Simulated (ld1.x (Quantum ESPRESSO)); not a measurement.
# Tellurium: generating and testing a TM potential

Do these settings give a usable potential? It is generated, then checked for transferability, scattering, ghosts and hardness.

Program: ld1.x (Quantum ESPRESSO) 7.5. Reference atom: PBEsol, scalar-relativistic, spherical and spin-unpolarised. All values are calculated.

### Step 1. The design

Typed settings, in words:

- element: tellurium (Te, Z = 52)
- type: norm-conserving Troullier–Martins (Kleinman–Bylander form)
- frozen core: [Kr] 4d10
- valence charge: 6
- reference configuration: 5s2 5p4
- partial waves: 5s (bound): rc 1.50 bohr; 5p (bound): rc 1.80 bohr; 5d channel at 0.35 Ry: rc 1.75 bohr
- local potential: the d channel
- core correction: a·sin(br)/r model core inside 1.05 bohr

An earlier all-electron run gives the scale for the radii.

All-electron outer shells of the reference configuration (PBEsol, scalar-relativistic, ld1.x):

| shell | level (eV) | outermost node (bohr) | outermost maximum (bohr) |
| --- | --- | --- | --- |
| 4p | -114.23 | 0.38 | 0.74 |
| 4d | -41.59 | 0.36 | 0.81 |
| 5s | -15.15 | 0.91 | 1.80 |
| 5p | -5.97 | 1.00 | 2.17 |

### Step 2. The generation run

Te.in

```
 &input
   title='Te', zed=52., rel=1, dft='PBESOL', iswitch=3,
   config='[Kr] 4d10 5s2 5p4 5d-2',
   nld=3, rlderiv=1.95, eminld=-3.0, emaxld=5.0, deld=0.02
 /
 &inputp
   pseudotype=2, tm=.true., lloc=2,
   nlcc=.true., rcore=1.05,
   file_pseudopw='Te.UPF', file_wfcaegen='ae.wfc', file_wfcncgen='nc.wfc', file_beta='beta', file_chi='chi'
 /
3
5S  1  0   2.00   0.00  1.50  1.50  0.0
5P  2  1   4.00   0.00  1.80  1.80  0.0
5D  3  2  -2.00   0.35  1.75  1.75  0.0
 &test
   configts(1)='5s2 5p4'
 /
```

Command:

```bash
$ ld1.x < Te.in > Te.out
```

Output in Te.out (without the banner and most projector matrices):

```text
     Program LD1 v.7.5
     --------------------------- All-electron run ----------------------------

     Te
     scalar relativistic calculation

     atomic number is 52.00
     dft =PBESOL   lsd =0 sic =0 latt =0  beta=0.20 tr2=1.0E-14
     Exchange-correlation= PBESOL
                           (   1   4  10   8   0   0   0)
     mesh =1245 r(mesh) =  99.36066 a.u. xmin = -7.00 dx = 0.01250
     1 Ry =  13.60569312 eV, c = 137.03599908

     n l     nl                  e(Ry)          e(Ha)          e(eV)
     1 0     1S 1( 2.00)     -2323.5328     -1161.7664    -31613.2740
     2 0     2S 1( 2.00)      -356.3325      -178.1662     -4848.1500
     2 1     2P 1( 6.00)      -319.9262      -159.9631     -4352.8170
     3 0     3S 1( 2.00)       -70.8929       -35.4465      -964.5471
     3 1     3P 1( 6.00)       -59.0607       -29.5303      -803.5612
     4 0     4S 1( 2.00)       -12.0645        -6.0323      -164.1460
     4 1     4P 1( 6.00)        -8.3960        -4.1980      -114.2329
     3 2     3D 1(10.00)       -41.1590       -20.5795      -559.9963
     4 2     4D 1(10.00)        -3.0567        -1.5283       -41.5880
     5 0     5S 1( 2.00)        -1.1136        -0.5568       -15.1517
     5 1     5P 1( 4.00)        -0.4386        -0.2193        -5.9677

     final scf error:  2.9E-15 reached in  25 iterations

     Etot =  -13583.173909 Ry,   -6791.586954 Ha, -184808.495841 eV

     Ekin =   14230.995860 Ry,    7115.497930 Ha,  193622.562509 eV
     Encl =  -32864.785685 Ry,  -16432.392843 Ha, -447148.188587 eV
     Eh   =    5395.808825 Ry,    2697.904413 Ha,   73413.719024 eV
     Exc  =    -345.192909 Ry,    -172.596454 Ha,   -4696.588787 eV

     normalization and overlap integrals

     s(1S/1S) =  1.000000  <r> =   0.0278  <r2> =    0.0010  r(max) =   0.0178
     s(2S/2S) =  1.000000  <r> =   0.1199  <r2> =    0.0169  r(max) =   0.1014
     s(2P/2P) =  1.000000  <r> =   0.1048  <r2> =    0.0134  r(max) =   0.0810
     s(3S/3S) =  1.000000  <r> =   0.3223  <r2> =    0.1187  r(max) =   0.2934
     s(3P/3P) =  1.000000  <r> =   0.3204  <r2> =    0.1191  r(max) =   0.2861
     s(4S/4S) =  1.000000  <r> =   0.7647  <r2> =    0.6611  r(max) =   0.7038
     s(4P/4P) =  1.000000  <r> =   0.8213  <r2> =    0.7694  r(max) =   0.7399
     s(3D/3D) =  1.000000  <r> =   0.2969  <r2> =    0.1044  r(max) =   0.2372
     s(4D/4D) =  1.000000  <r> =   0.9725  <r2> =    1.1127  r(max) =   0.8076
     s(5S/5S) =  1.000000  <r> =   2.0831  <r2> =    4.9312  r(max) =   1.7972
     s(5P/5P) =  1.000000  <r> =   2.6634  <r2> =    8.2277  r(max) =   2.1679

     ------------------------ End of All-electron run ------------------------

     --------------------- Generating NC pseudopotential ---------------------

      Generating local pot.: lloc=2, matching radius rcloc =   1.7500

      Computing core charge for nlcc:

       r > 1.06 : true rho core
       r < 1.06 : rho core = a sin(br)/r    a=  25.69  b=   2.39

      Integrated core pseudo-charge :  16.86

      Wfc   5S  rcut= 1.490  Using Troullier-Martins method

      Wfc   5P  rcut= 1.820  Using Troullier-Martins method

     ------------------- End of pseudopotential generation -------------------

     [... the all-electron block is printed once more ...]


     Computing logarithmic derivative in   1.94941
     Computing logarithmic derivative in   1.94941
     Computing the partial wave expansion
     R is outside the sphere for l=    0 j= 0.00
     R is outside the sphere for l=    1 j= 0.00
       no projector for channel:   2

     ---------------------- Testing the pseudopotential ----------------------

     Te
     scalar relativistic calculation

     atomic number is 52.00   valence charge is  6.00
     dft =PBESOL   lsd =0 sic =0 latt =0  beta=0.20 tr2=1.0E-14
     mesh =1245 r(mesh) =  99.36066 xmin = -7.00 dx = 0.01250

     n l     nl             e AE (Ry)        e PS (Ry)    De AE-PS (Ry)
     1 0     5S   1( 2.00)       -1.11363       -1.11363       -0.00000
     2 1     5P   1( 4.00)       -0.43862       -0.43861       -0.00000

     eps = 1.6E-16  iter =  4

     Etot =  -13583.173909 Ry,   -6791.586954 Ha, -184808.495841 eV
     Etotps =   -48.601785 Ry,     -24.300892 Ha,    -661.260966 eV

     Ekin =       4.597020 Ry,       2.298510 Ha,      62.545646 eV
     Encl =     -23.342429 Ry,     -11.671214 Ha,    -317.589922 eV
     Ehrt =      13.165355 Ry,       6.582677 Ha,     179.123775 eV
     Ecxc =     -36.662951 Ry,     -18.331475 Ha,    -498.824858 eV
     (Ecc =     -32.219144 Ry,     -16.109572 Ha,    -438.363792 eV)
     Epseu=      -6.358780 Ry,      -3.179390 Ha,     -86.515606 eV

     ---------------------- End of pseudopotential test ----------------------
```

Run time: 1.3 s. Hardware: 1 thread of Neoverse-V1, shared host. This counts the later configuration tests of the new file too.

All-electron and pseudo partial waves u(r) = r·R(r), from the program's wave files:

```
r (bohr)    5s AE   5s PS
   0.090  -0.1687  0.0415
   0.180   0.1703  0.0813
   0.270   0.2423  0.1177
   0.360   0.0247  0.1496
   0.450  -0.2249  0.1765
   0.540  -0.3731  0.1990
   0.630  -0.3969  0.2189
   0.720  -0.3223  0.2390
   0.810  -0.1876  0.2632
   0.900  -0.0258  0.2954
   0.990   0.1396  0.3394
   1.080   0.2938  0.3980
   1.170   0.4288  0.4707
   1.260   0.5412  0.5523
   1.350   0.6308  0.6320
   1.440   0.6985  0.6986
   1.530   0.7468  0.7468
   1.620   0.7779  0.7779
   1.710   0.7945  0.7945
   1.800   0.7988  0.7988
   1.890   0.7932  0.7932
   1.980   0.7795  0.7795
   2.070   0.7595  0.7595
   2.160   0.7347  0.7347
   2.250   0.7064  0.7064
   2.340   0.6755  0.6755
```

### Step 3. Transferability test

Te.test.in

```
 &input
   title='Te', zed=52., rel=1, dft='PBESOL', iswitch=2,
   config='[Kr] 4d10 5s2 5p4 5d-2'
 /
 &test
   file_pseudo='Te.UPF', nconf=8,
   configts(1)='5s2 5p4',
   configts(2)='5s2 5p3',
   configts(3)='5s2 5p2',
   configts(4)='5s2 5p1',
   configts(5)='5s1 5p5',
   configts(6)='5s0 5p6',
   configts(7)='5s1 5p4',
   configts(8)='5s2 5p0'
 /
```

Command:

```bash
$ ld1.x < Te.test.in > Te.test.out
```

Te.test.out, the pseudopotential blocks:

```text
     ---------------------- Testing the pseudopotential ----------------------

     Te
     scalar relativistic calculation

     atomic number is 52.00   valence charge is  6.00
     dft =PBESOL   lsd =0 sic =0 latt =0  beta=0.20 tr2=1.0E-14
     mesh =1245 r(mesh) =  99.36066 xmin = -7.00 dx = 0.01250

     n l     nl             e AE (Ry)        e PS (Ry)    De AE-PS (Ry)
     1 0     5S   1( 2.00)       -1.11363       -1.11363       -0.00000
     2 1     5P   1( 4.00)       -0.43862       -0.43861       -0.00000

     eps = 3.2E-16  iter =  4

     Etot =  -13583.173909 Ry,   -6791.586954 Ha, -184808.495841 eV
     Etotps =   -48.601785 Ry,     -24.300892 Ha,    -661.260967 eV

     Ekin =       4.597020 Ry,       2.298510 Ha,      62.545645 eV
     Encl =     -23.342429 Ry,     -11.671214 Ha,    -317.589922 eV
     Ehrt =      13.165355 Ry,       6.582677 Ha,     179.123775 eV
     Ecxc =     -36.662951 Ry,     -18.331475 Ha,    -498.824858 eV
     (Ecc =     -32.219144 Ry,     -16.109572 Ha,    -438.363792 eV)
     Epseu=      -6.358780 Ry,      -3.179390 Ha,     -86.515606 eV

     ---------------------- End of pseudopotential test ----------------------

     ---------------------- Testing the pseudopotential ----------------------

     Te
     [...]
     n l     nl             e AE (Ry)        e PS (Ry)    De AE-PS (Ry)
     1 0     5S   1( 2.00)       -1.72772       -1.72835        0.00063
     2 1     5P   1( 3.00)       -1.00816       -1.00849        0.00033

     eps = 7.5E-15  iter = 11

     Etot =  -13582.457072 Ry,   -6791.228536 Ha, -184798.742778 eV
     Etotps =   -47.884664 Ry,     -23.942332 Ha,    -651.504040 eV
     dEtot_ae =       0.716837 Ry
     dEtot_ps =       0.717121 Ry,   Delta E=      -0.000284 Ry

     [...]
     ---------------------- End of pseudopotential test ----------------------

     ---------------------- Testing the pseudopotential ----------------------

     Te
     [...]
     n l     nl             e AE (Ry)        e PS (Ry)    De AE-PS (Ry)
     1 0     5S   1( 2.00)       -2.41080       -2.41363        0.00283
     2 1     5P   1( 2.00)       -1.64323       -1.64497        0.00174

     eps = 1.8E-15  iter =  7

     Etot =  -13581.136391 Ry,   -6790.568195 Ha, -184780.773992 eV
     Etotps =   -46.562728 Ry,     -23.281364 Ha,    -633.518183 eV
     dEtot_ae =       2.037518 Ry
     dEtot_ps =       2.039057 Ry,   Delta E=      -0.001539 Ry

     [...]
     ---------------------- End of pseudopotential test ----------------------

     ---------------------- Testing the pseudopotential ----------------------

     Te
     [...]
     n l     nl             e AE (Ry)        e PS (Ry)    De AE-PS (Ry)
     1 0     5S   1( 2.00)       -3.14526       -3.15300        0.00774  !
     2 1     5P   1( 1.00)       -2.32733       -2.33256        0.00523  !

     eps = 4.4E-16  iter =  7

     Etot =  -13579.155171 Ry,   -6789.577586 Ha, -184753.818130 eV
     Etotps =   -44.577717 Ry,     -22.288858 Ha,    -606.510731 eV
     dEtot_ae =       4.018738 Ry
     dEtot_ps =       4.024068 Ry,   Delta E=      -0.005330 Ry

     [...]
     ---------------------- End of pseudopotential test ----------------------

     ---------------------- Testing the pseudopotential ----------------------

     Te
     [...]
     n l     nl             e AE (Ry)        e PS (Ry)    De AE-PS (Ry)
     1 0     5S   1( 1.00)       -1.16895       -1.17095        0.00200
     2 1     5P   1( 5.00)       -0.47910       -0.47929        0.00019

     eps = 8.2E-16  iter =  7

     Etot =  -13582.491441 Ry,   -6791.245721 Ha, -184799.210392 eV
     Etotps =   -47.918395 Ry,     -23.959197 Ha,    -651.962976 eV
     dEtot_ae =       0.682468 Ry
     dEtot_ps =       0.683390 Ry,   Delta E=      -0.000922 Ry

     [...]
     ---------------------- End of pseudopotential test ----------------------

     ---------------------- Testing the pseudopotential ----------------------

     Te
     [...]
     n l     nl             e AE (Ry)        e PS (Ry)    De AE-PS (Ry)
     1 0     5S   1( 0.00)       -1.22087       -1.22545        0.00459
     2 1     5P   1( 6.00)       -0.51712       -0.51771        0.00060

     eps = 4.4E-16  iter =  7

     Etot =  -13581.794612 Ry,   -6790.897306 Ha, -184789.729551 eV
     Etotps =   -47.218665 Ry,     -23.609332 Ha,    -642.442665 eV
     dEtot_ae =       1.379297 Ry
     dEtot_ps =       1.383120 Ry,   Delta E=      -0.003823 Ry

     [...]
     ---------------------- End of pseudopotential test ----------------------

     ---------------------- Testing the pseudopotential ----------------------

     Te
     [...]
     n l     nl             e AE (Ry)        e PS (Ry)    De AE-PS (Ry)
     1 0     5S   1( 1.00)       -1.78516       -1.78850        0.00334
     2 1     5P   1( 4.00)       -1.05345       -1.05444        0.00099

     eps = 2.8E-16  iter =  9

     Etot =  -13581.731441 Ry,   -6790.865720 Ha, -184788.870063 eV
     Etotps =   -47.157695 Ry,     -23.578848 Ha,    -641.613128 eV
     dEtot_ae =       1.442468 Ry
     dEtot_ps =       1.444090 Ry,   Delta E=      -0.001621 Ry

     [...]
     ---------------------- End of pseudopotential test ----------------------

     ---------------------- Testing the pseudopotential ----------------------

     Te
     [...]
     n l     nl             e AE (Ry)        e PS (Ry)    De AE-PS (Ry)
     1 0     5S   1( 2.00)       -3.91848       -3.93545        0.01697  !
     2 1     5P   1( 0.00)       -3.04816       -3.06034        0.01218  !

     eps = 1.5E-15  iter =  7

     Etot =  -13576.470756 Ry,   -6788.235378 Ha, -184717.294797 eV
     Etotps =   -41.884232 Ry,     -20.942116 Ha,    -569.864012 eV
     dEtot_ae =       6.703153 Ry
     dEtot_ps =       6.717552 Ry,   Delta E=      -0.014399 Ry

     [...]
     ---------------------- End of pseudopotential test ----------------------
```

Excitation and ionisation energies from 5s2 5p4, with the error of the potential.

| valence configuration | charge | ΔE all-electron (eV) | error AE − PS (meV) |
| --- | --- | --- | --- |
| 5s2 5p3 | +1 | 9.753 | -3.9 |
| 5s2 5p2 | +2 | 27.722 | -21 |
| 5s2 5p1 | +3 | 54.678 | -73 |
| 5s1 5p5 | 0 | 9.285 | -13 |
| 5s0 5p6 | 0 | 18.766 | -52 |
| 5s1 5p4 | +1 | 19.626 | -22 |
| 5s2 5p0 | +4 | 91.201 | -196 |

### Step 4. Scattering by logarithmic derivatives

Taken from the files of the generation run. The phase is arctan(r·u′/u) with u = r·R, unwrapped, with energies in Ry. A pole is an energy at which the radial function vanishes at the test radius. The pseudo phase is shifted by a multiple of π to meet the all-electron one at the reference energy. Levels narrower than the energy grid can be missing from the poles. The last column is the largest difference on the grid between −1 and +1 Ry.

| channel | radius (bohr) | reference (Ry) | poles AE | poles PS | window around the reference with phases within 0.05 rad (Ry) | largest difference near zero (rad) |
| --- | --- | --- | --- | --- | --- | --- |
| s | 1.95 | -1.11 | 2.97 | 0.82, 4.14 | below 0.3 | 0.212 |
| p | 1.95 | -0.44 | none | 4.70 | the whole range | 0.011 |
| d | 1.95 | 0.35 | -2.77 | 0.79 | -1.0 to 0.6 | 2.892 |

Phases (rad) along the scan:

| E (Ry) | d AE | d PS | s AE | s PS |
| --- | --- | --- | --- | --- |
| -3.00 | -1.369 | -1.825 | 1.034 | 1.028 |
| -2.52 | -1.663 | -1.837 | 0.897 | 0.890 |
| -2.04 | -1.746 | -1.852 | 0.657 | 0.650 |
| -1.56 | -1.795 | -1.869 | 0.214 | 0.210 |
| -1.08 | -1.837 | -1.888 | -0.408 | -0.408 |
| -0.60 | -1.879 | -1.912 | -0.882 | -0.888 |
| -0.12 | -1.929 | -1.942 | -1.143 | -1.163 |
| 0.36 | -1.991 | -1.991 | -1.290 | -1.340 |
| 0.84 | -2.076 | -4.968 | -1.382 | -1.594 |
| 1.32 | -2.202 | -5.157 | -1.445 | -4.378 |
| 1.80 | -2.408 | -5.227 | -1.492 | -4.541 |
| 2.28 | -2.760 | -5.307 | -1.529 | -4.602 |
| 2.76 | -3.287 | -5.412 | -1.559 | -4.641 |
| 3.24 | -3.791 | -5.556 | -1.585 | -4.671 |
| 3.72 | -4.111 | -5.758 | -1.608 | -4.695 |
| 4.20 | -4.298 | -6.033 | -1.630 | -4.715 |
| 4.68 | -4.414 | -6.369 | -1.651 | -4.733 |

### Step 5. Cutoff and ghost test in a Bessel basis

This step uses the generator's waves and projectors in a separate script. Basis: spherical Bessel functions vanishing at 20 bohr, q² up to the cutoff; potential fixed at the reference.

All-electron valence levels (Ry): 5s -1.1136, 5p -0.4386. The lowest levels of each channel (Ry) by cutoff; the last column sums, over occupied levels, occupation times the distance from the level at 400 Ry. A positive value at high cutoff is not a bound level.

| cutoff (Ry) | s #1 | s #2 | p #1 | p #2 | d #1 | f #1 | Σ f·Δε (mRy) |
| --- | --- | --- | --- | --- | --- | --- | --- |
| 8 | -12.3767 | -0.9939 | -0.4247 | 0.0280 | 0.0595 | 0.1133 | 298.1 |
| 12 | -28.1629 | -1.0017 | -0.4349 | 0.0277 | 0.0591 | 0.1133 | 241.7 |
| 18 | -46.0056 | -1.0461 | -0.4444 | 0.0274 | 0.0589 | 0.1133 | 157.5 |
| 30 | -56.4888 | -1.1008 | -7.5954 | -0.4379 | 0.0589 | 0.1133 | 31.4 |
| 40 | -58.8575 | -1.1099 | -13.8107 | -0.4386 | 0.0588 | 0.1133 | 10.6 |
| 50 | -60.1569 | -1.1103 | -17.8266 | -0.4387 | 0.0587 | 0.1133 | 9.1 |
| 60 | -61.1008 | -1.1119 | -19.9824 | -0.4389 | 0.0587 | 0.1133 | 5.0 |
| 90 | -61.8805 | -1.1136 | -23.0481 | -0.4390 | 0.0587 | 0.1133 | 1.4 |
| 110 | -61.9374 | -1.1139 | -23.4802 | -0.4390 | 0.0587 | 0.1133 | 0.7 |
| 140 | -61.9821 | -1.1140 | -23.5292 | -0.4390 | 0.0586 | 0.1133 | 0.4 |
| 400 | -62.0033 | -1.1142 | -23.5363 | -0.4390 | 0.0586 | 0.1133 | 0.0 |

The sum stays within 10 mRy from 50 Ry and within 1 mRy from 110 Ry. The sum leaves out empty levels, which can need more. Ghost test: ghost states, bound below the all-electron valence or empty levels of the same l: s at -843.6 eV, p at -320.2 eV.

### Step 6. Summary of results

| quantity | value |
| --- | --- |
| cutoffs for 10 and 1 mRy, occupied levels | 50 Ry and 110 Ry |
| bound ghosts | s at -843.60 eV, p at -320.23 eV |
| largest test error (AE − PS) | -196 meV, for 5s2 5p0 |
| largest phase difference near zero energy, channels read | 2.892 rad |

It has a bound ghost (s, p), a state that the atom doesn't have, and that rules the file out. By total energies transferability is fair for so large an energy: the largest error is 196 meV on 91.2 eV, for 5s2 5p0. That test lies far up in energy; among those under 40 eV, nearer to bonding, the largest error is 52 meV. By its cutoff, 50 Ry for the looser tolerance, it is of middling hardness. The slowest occupied level is 5s: taken alone it needs 70 Ry to come within 1 mRy, against 35 Ry for 5p. Of the channels read, d scatters worst near zero energy, by up to 2.89 rad. A step near π is an extra or missing state, not a misfit of shape. The pseudo curves have poles with no partner nearby in the atom's: s at 0.82 Ry, d at 0.79 Ry. At positive energy that is a spurious or a displaced resonance. All of this concerns the isolated atom, not yet a solid.
